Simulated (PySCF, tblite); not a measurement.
# C7H12BF: geometry, infrared bands and NMR shifts

Aim: predict the infrared bands and NMR shifts of C7H12BF (`B[C@@H]1CCC=C[C@@]1(C)F`).

Programs: tblite 0.8.0 and PySCF 2.14.0, with density-fitted response routines of our own. Each step states its level of theory. These are calculated values for one molecule in the gas phase, unless marked as measured. Atoms count from 0, in the outputs and in this text.

### Step 1. The molecule as given

21 atoms, charge 0, multiplicity 1; geometry from: force field or distance geometry start.

Bonds of the start (Å): B0–C1 1.59, C1–C2 1.54, C2–C3 1.52, C3–C4 1.52, C4–C5 1.35, C5–C6 1.51, C6–C7 1.53, C6–F8 1.39, C6–C1 1.56, B0–H9 1.18, B0–H10 1.19, C1–H11 1.12, C2–H12 1.11, C2–H13 1.12, C3–H14 1.10, C3–H15 1.12, C4–H16 1.08, C5–H17 1.09, C7–H18 1.10, C7–H19 1.11, C7–H20 1.11.

### Step 2. Geometry optimisation with GFN2-xTB

What the job is given:

```
{"job": {"kind": "relax", "xc": "GFN2-xTB", "basis": "xTB"}, "charge": 0, "multiplicity": 1}
B     -1.223100     2.072400    -0.283100
C     -0.206700     0.972200     0.249300
C      0.992100     0.789900    -0.702200
C      2.055100    -0.101300    -0.089300
C      1.485900    -1.321700     0.625100
C      0.198700    -1.407000     1.006400
C     -0.853400    -0.403500     0.588200
C     -1.646300    -1.015000    -0.571700
F     -1.715000    -0.236600     1.661300
H     -0.845500     3.163500    -0.515500
H     -2.399900     1.882400    -0.281900
H      0.198100     1.385600     1.208900
H      1.439000     1.782600    -0.919200
H      0.649100     0.359500    -1.673700
H      2.756600    -0.433600    -0.870500
H      2.632600     0.478900     0.676600
H      2.177100    -2.099800     0.922700
H     -0.113900    -2.298100     1.552100
H     -1.004300    -1.208900    -1.449400
H     -2.485900    -0.362100    -0.877800
H     -2.099200    -1.982500    -0.256700
```

Started as:

```console
> OMP_NUM_THREADS=1 python probes_run.py task.json out
```

This one command runs all jobs of the session in turn.

Output:

```text
step      E/eV     max force
  0    -735.96397    1.420
  1    -736.04828    1.174
  2    -736.08413    0.485
  3    -736.10309    0.261
  4    -736.11566    0.173
  5    -736.11934    0.133
  6    -736.12398    0.116
  7    -736.12646    0.109
  8    -736.12831    0.085
  9    -736.12929    0.077
 10    -736.13035    0.067
 11    -736.13152    0.083
 12    -736.13267    0.094
 13    -736.13369    0.095
 14    -736.13490    0.102
 15    -736.13673    0.125
 16    -736.13924    0.146
 17    -736.14179    0.127
 18    -736.14364    0.076
 19    -736.14482    0.075
 20    -736.14571    0.066
 21    -736.14640    0.052
 22    -736.14689    0.045
 23    -736.14732    0.051
 24    -736.14781    0.058
 25    -736.14836    0.060
 26    -736.14891    0.069
 27    -736.14950    0.062
 28    -736.15028    0.067
 29    -736.15132    0.081
 30    -736.15236    0.069
 31    -736.15307    0.069
 32    -736.15358    0.065
 33    -736.15407    0.055
 34    -736.15468    0.064
 35    -736.15534    0.056
 36    -736.15587    0.042
 37    -736.15627    0.047
 38    -736.15663    0.050
 39    -736.15704    0.049
 40    -736.15745    0.045
 41    -736.15786    0.042
 42    -736.15822    0.042
 43    -736.15851    0.037
 44    -736.15878    0.035
 45    -736.15901    0.038
 46    -736.15920    0.039
 47    -736.15936    0.028
 48    -736.15948    0.025
 49    -736.15960    0.025
 50    -736.15973    0.035
 51    -736.15986    0.030
 52    -736.15997    0.024
 53    -736.16006    0.021
 54    -736.16015    0.030
 55    -736.16029    0.041
 56    -736.16048    0.036
 57    -736.16069    0.034
 58    -736.16085    0.027
 59    -736.16101    0.033
 60    -736.16117    0.038
 61    -736.16135    0.026
 62    -736.16146    0.027
 63    -736.16154    0.021
 64    -736.16161    0.016
 65    -736.16169    0.016
 66    -736.16175    0.014
 67    -736.16178    0.012
 68    -736.16180    0.012
 69    -736.16183    0.011
 70    -736.16185    0.011
 71    -736.16187    0.009
```

Step by step: (not every step is listed)

| step | energy from step 0 (eV) | largest force (eV/Å) |
| --- | --- | --- |
| 0 | 0.0000 | 1.4196 |
| 1 | -0.0843 | 1.1745 |
| 2 | -0.1202 | 0.4850 |
| 3 | -0.1391 | 0.2612 |
| 4 | -0.1517 | 0.1728 |
| 5 | -0.1554 | 0.1334 |
| 6 | -0.1600 | 0.1159 |
| 7 | -0.1625 | 0.1090 |
| 8 | -0.1643 | 0.0848 |
| 13 | -0.1697 | 0.0948 |
| 18 | -0.1797 | 0.0763 |
| 23 | -0.1834 | 0.0506 |
| 28 | -0.1863 | 0.0674 |
| 33 | -0.1901 | 0.0554 |
| 38 | -0.1927 | 0.0497 |
| 43 | -0.1945 | 0.0374 |
| 48 | -0.1955 | 0.0252 |
| 53 | -0.1961 | 0.0211 |
| 58 | -0.1969 | 0.0268 |
| 63 | -0.1976 | 0.0205 |
| 66 | -0.1978 | 0.0144 |
| 67 | -0.1978 | 0.0122 |
| 68 | -0.1978 | 0.0121 |
| 69 | -0.1979 | 0.0114 |
| 70 | -0.1979 | 0.0112 |
| 71 | -0.1979 | 0.0090 |

Distances of close pairs at the start and the end, largest changes first:

| bond | before (Å) | after (Å) | change (Å) |
| --- | --- | --- | --- |
| C3–C4 | 1.524 | 1.496 | -0.029 |
| C7–H20 | 1.114 | 1.088 | -0.026 |
| C2–H13 | 1.117 | 1.091 | -0.025 |
| C3–H15 | 1.121 | 1.096 | -0.025 |
| B0–H10 | 1.192 | 1.167 | -0.025 |
| C4–C5 | 1.345 | 1.322 | -0.024 |
| C7–H19 | 1.107 | 1.087 | -0.020 |
| C2–H12 | 1.110 | 1.091 | -0.019 |

The end geometry stands in the next job.

### Step 3. Vibrational analysis with GFN2-xTB

What the job is given:

```
{"job": {"kind": "ir", "xc": "GFN2-xTB", "basis": "xTB"}, "charge": 0, "multiplicity": 1}
B     -1.242255     2.072394    -0.201444
C     -0.225836     0.940591     0.199282
C      0.991997     0.753890    -0.714348
C      2.077714    -0.073911    -0.029120
C      1.510856    -1.268089     0.670963
C      0.223636    -1.426877     0.925340
C     -0.832385    -0.436026     0.521691
C     -1.682094    -1.002500    -0.615817
F     -1.689161    -0.274204     1.620446
H     -0.863823     2.985108    -0.826197
H     -2.344916     2.043490     0.179861
H      0.156362     1.318055     1.164561
H      1.393972     1.728788    -0.993343
H      0.678797     0.253569    -1.632386
H      2.824737    -0.398184    -0.758675
H      2.601941     0.540458     0.711884
H      2.224303    -2.015615     0.990100
H     -0.144945    -2.296397     1.450028
H     -1.058106    -1.219877    -1.477356
H     -2.448335    -0.285045    -0.897434
H     -2.161380    -1.922675    -0.288506
```

Output:

```text
mode    cm-1     km/mol
  1      84.1      0.97
  2     148.2      0.14
  3     161.3      0.41
  4     179.8      0.35
  5     232.2      3.41
  6     257.8      0.40
  7     273.1      0.70
  8     332.9      2.06
  9     397.3      5.07
 10     427.8      1.83
 11     451.2      3.42
 12     478.4      3.14
 13     520.8      6.44
 14     680.8      8.78
 15     706.2      0.25
 16     764.9     11.19
 17     780.3     25.71
 18     830.5     77.74
 19     858.4     58.54
 20     912.9     28.28
 21     924.9      2.38
 22     942.4     53.75
 23     944.0      1.77
 24     955.3     10.89
 25    1009.9     15.53
 26    1063.1      6.72
 27    1097.2     10.06
 28    1112.6     35.19
 29    1134.7     23.32
 30    1143.9      7.50
 31    1174.7      8.85
 32    1194.6     16.15
 33    1212.3     53.58
 34    1235.5     31.55
 35    1237.5      7.48
 36    1281.6     27.08
 37    1333.2      0.56
 38    1336.7      9.85
 39    1353.0      1.01
 40    1391.1      9.11
 41    1469.9      2.19
 42    1474.8      2.27
 43    1480.4      2.19
 44    1496.2      2.33
 45    1733.3     11.29
 46    2648.7     99.38
 47    2691.1    107.60
 48    2839.8     23.39
 49    2923.2     26.79
 50    2963.6     43.75
 51    2980.8     53.02
 52    2996.4     45.17
 53    3037.9     19.82
 54    3046.9     18.00
 55    3055.5     23.53
 56    3059.2     35.95
 57    3083.6     54.96
```

Which atoms move in the most intense modes:

| cm⁻¹ | km/mol | atoms |
| --- | --- | --- |
| 830 | 77.7 | H9 25 %, H10 24 %, B0 17 % |
| 858 | 58.5 | B0 15 %, H9 13 % |
| 942 | 53.8 | H11 21 % |
| 1212 | 53.6 | C6 18 %, H12 16 %, H11 13 %, H9 11 % |
| 2649 | 99.4 | H9 71 %, H10 25 % |
| 2691 | 107.6 | H10 67 %, H9 22 %, B0 11 % |
| 2981 | 53.0 | H13 54 %, H12 35 % |
| 3084 | 55.0 | H17 82 % |

### Step 4. Shielding tensors: PBE0/pcSseg-1

Same as in step 3 but for these lines:

```diff
@@ -1,2 +1,2 @@
-{"job": {"kind": "ir", "xc": "GFN2-xTB", "basis": "xTB"}, "charge": 0, "multiplicity": 1}
+{"job": {"kind": "nmr", "xc": "PBE0", "basis": "pcSseg-1"}, "charge": 0, "multiplicity": 1}
 B     -1.242255     2.072394    -0.201444
```

Level: GIAO PBE0/pcSseg-1 NMR shielding, non-relativistic, gas phase.

Output:

```text
coarse grid: 17216 points
cycle   1  E = -397.9745539614  dE =  1.048e+00  |g| = 5.922e-01  |ddm| = 4.014e+00
cycle   2  E = -397.9530494286  dE =  2.150e-02  |g| = 7.411e-01  |ddm| = 1.085e+00
cycle   3  E = -398.0488519017  dE = -9.580e-02  |g| = 8.087e-02  |ddm| = 6.097e-01
cycle   4  E = -398.0498077575  dE = -9.559e-04  |g| = 3.750e-02  |ddm| = 8.937e-02
cycle   5  E = -398.0500934510  dE = -2.857e-04  |g| = 7.812e-03  |ddm| = 4.090e-02
cycle   6  E = -398.0501055942  dE = -1.214e-05  |g| = 3.335e-03  |ddm| = 9.787e-03
cycle   7  E = -398.0501081981  dE = -2.604e-06  |g| = 8.034e-04  |ddm| = 3.266e-03
final grid: 165736 points
cycle   8  E = -398.1120175937  dE = -6.318e-05  |g| = 9.903e-03  |ddm| = 4.140e-02
cycle   9  E = -398.1120016566  dE =  1.594e-05  |g| = 1.348e-02  |ddm| = 2.164e-02
cycle  10  E = -398.1120418910  dE = -4.023e-05  |g| = 1.467e-03  |ddm| = 1.232e-02
cycle  11  E = -398.1120422576  dE = -3.667e-07  |g| = 3.348e-04  |ddm| = 1.468e-03
cycle  12  E = -398.1120422752  dE = -1.753e-08  |g| = 7.637e-05  |ddm| = 3.280e-04
cycle  13  E = -398.1120422764  dE = -1.290e-09  |g| = 2.533e-05  |ddm| = 9.788e-05
cycle  14  E = -398.1120422766  dE = -1.344e-10  |g| = 9.222e-06  |ddm| = 2.590e-05
converged SCF energy = -398.1120422766

GIAO shielding tensors (ppm)
atom      isotropic    diamagn.    paramagn.     s11        s22        s33       span
  0 B        9.084     191.514    -182.430    -65.489    -32.085    124.825    190.314
  1 C      131.406     250.879    -119.473    101.553    126.243    166.424     64.870
  2 C      156.731     247.730     -90.999    139.356    164.273    166.563     27.207
  3 C      155.693     247.882     -92.190    146.751    158.045    162.282     15.531
  4 C       50.836     254.927    -204.091    -57.478     53.048    156.938    214.416
  5 C       44.845     254.111    -209.267    -64.892     59.177    140.248    205.140
  6 C       90.067     242.572    -152.505     59.061     67.772    143.369     84.307
  7 C      156.395     250.053     -93.658    138.826    144.236    186.122     47.296
  8 F      346.030     476.056    -130.026    303.766    343.567    390.758     86.992
  9 H       23.793      30.222      -6.429     15.493     27.333     28.554     13.061
 10 H       23.389      30.164      -6.775     14.562     26.618     28.987     14.425
 11 H       30.304      32.422      -2.118     25.678     31.058     34.176      8.498
 12 H       29.381      31.342      -1.961     24.270     27.313     36.558     12.288
 13 H       29.904      32.050      -2.146     26.120     29.352     34.241      8.121
 14 H       29.541      29.282       0.259     25.084     27.457     36.082     10.998
 15 H       29.360      29.663      -0.303     25.570     27.332     35.177      9.607
 16 H       25.709      29.816      -4.107     23.274     26.383     27.470      4.196
 17 H       25.463      31.502      -6.038     24.210     24.492     27.688      3.477
 18 H       30.422      31.067      -0.645     26.025     30.526     34.715      8.690
 19 H       30.400      31.028      -0.628     26.457     28.473     36.271      9.814
 20 H       29.980      30.023      -0.043     26.679     27.859     35.403      8.724
```

Run time: 46 s. Hardware: 1 thread of Arm Neoverse V1, shared host; peak memory 0.97 GiB.

The references, computed at this level on geometries of the same kind, shield at (ppm): ¹H TMS 31.72, ¹³C TMS 186.9, ¹⁹F CFCl3 170.9, ¹¹B BF3·OEt2 100.1. Their shielding less the atom's gives the shift. The references are single molecules in the gas phase, so shifts against H2O, NH3, PH3, H3PO4 or CFCl3 are not on the usual liquid scales and can be off by tens of ppm. Atoms listed in one row are averaged.

| atoms | environment | σ (ppm) | δ (ppm) | δ scaled to CDCl3 |
| --- | --- | --- | --- | --- |
| C5 | alkene CH | 44.8 | 142.1 | 136.8 |
| C4 | alkene CH | 50.8 | 136.1 | 130.9 |
| C6 | allylic fully substituted sp3 carbon bonded to F | 90.1 | 96.9 | 92.6 |
| C1 | sp3 CH bonded to B | 131.4 | 55.5 | 52.3 |
| C3 | allylic sp3 CH2 | 155.7 | 31.2 | 28.6 |
| C7 | methyl carbon | 156.4 | 30.5 | 27.9 |
| C2 | sp3 CH2 in a ring | 156.7 | 30.2 | 27.6 |
| H9, H10 | hydrogen on a boron bonded to C | 23.59 | 8.13 | – |
| H17 | hydrogen on an alkene CH | 25.46 | 6.25 | 6.00 |
| H16 | hydrogen on an alkene CH | 25.71 | 6.01 | 5.77 |
| H15 | hydrogen on an allylic sp3 CH2 | 29.36 | 2.36 | 2.33 |
| H12 | hydrogen on an sp3 CH2 in a ring | 29.38 | 2.34 | 2.31 |
| H14 | hydrogen on an allylic sp3 CH2 | 29.54 | 2.18 | 2.16 |
| H13 | hydrogen on an sp3 CH2 in a ring | 29.90 | 1.81 | 1.81 |
| H18, H19, H20 | hydrogen on a methyl carbon | 30.27 | 1.45 | 1.47 |
| H11 | hydrogen on an sp3 CH bonded to B | 30.30 | 1.41 | 1.44 |
| B0 | boron bonded to C, 2 H | 9.1 | 91.0 | – |
| F8 | fluorine on an sp3 carbon | 346.0 | -175.1 | – |

The scaled column applies a straight-line fit of computed shieldings to shifts measured in CDCl3, and one for carbons that bear F (root-mean-square error 0.16 ppm for H, 1.9 ppm for C).

The run also stored atomic charges by several schemes (e):

| atoms | Mulliken | IAO | Hirshfeld | ESP fit |
| --- | --- | --- | --- | --- |
| B0 | 0.24 | 0.06 | 0.16 | 0.22 |
| C1 | -0.45 | -0.26 | -0.10 | -0.03 |
| C2 | -0.18 | -0.25 | -0.07 | -0.03 |
| C3 | -0.15 | -0.27 | -0.07 | -0.10 |
| C4 | -0.15 | -0.15 | -0.04 | -0.04 |
| C5 | -0.07 | -0.18 | -0.06 | -0.59 |
| C6 | 0.07 | 0.32 | 0.11 | 0.73 |
| C7 | -0.18 | -0.43 | -0.13 | -0.64 |
| F8 | -0.34 | -0.34 | -0.12 | -0.35 |

Mayer bond orders: B0–C1 0.96, C1–C2 1.00, C2–C3 1.05, C3–C4 1.04, C4–C5 1.91, C5–C6 1.00, C6–C7 1.01, C6–F8 0.83, C6–C1 1.00.

Ring of atoms C1, C2, C3, C4, C5, C6: NICS(0) -0.8, NICS(1) -2.1, NICS(1)zz 2.6 ppm (means of both faces).

### Step 5. Outcome

| quantity | value |
| --- | --- |
| strongest single infrared mode (GFN2-xTB) | 2691 cm⁻¹, 108 km/mol |
| zero-point energy (GFN2-xTB) | 108.0 kcal/mol |
| ¹³C shifts against TMS (PBE0/pcSseg-1) | 142.1, 136.1, 96.9, 55.5, 31.2, 30.5, 30.2 ppm |
| ¹H shifts against TMS (PBE0/pcSseg-1, means over atoms taken as alike) | 8.13, 6.25, 6.01, 2.36, 2.34, 2.18, 1.81, 1.45, 1.41 ppm |
| ¹¹B shifts against BF3·OEt2 (PBE0/pcSseg-1) | 91.0 ppm |
| ¹⁹F shifts against CFCl3 (PBE0/pcSseg-1) | -175.1 ppm |

What this shows: Over 71 steps the energy fell by 0.198 eV; of the close pairs, C3–C4 changed most, 1.524 to 1.496 Å. No mode is imaginary among the 57: a minimum at this level. The strongest single mode, at 2691 cm⁻¹, moves mainly H10. GFN2-xTB is a fitted tight-binding method: band positions and strengths are rough. Its intensities can rank the bands wrongly.
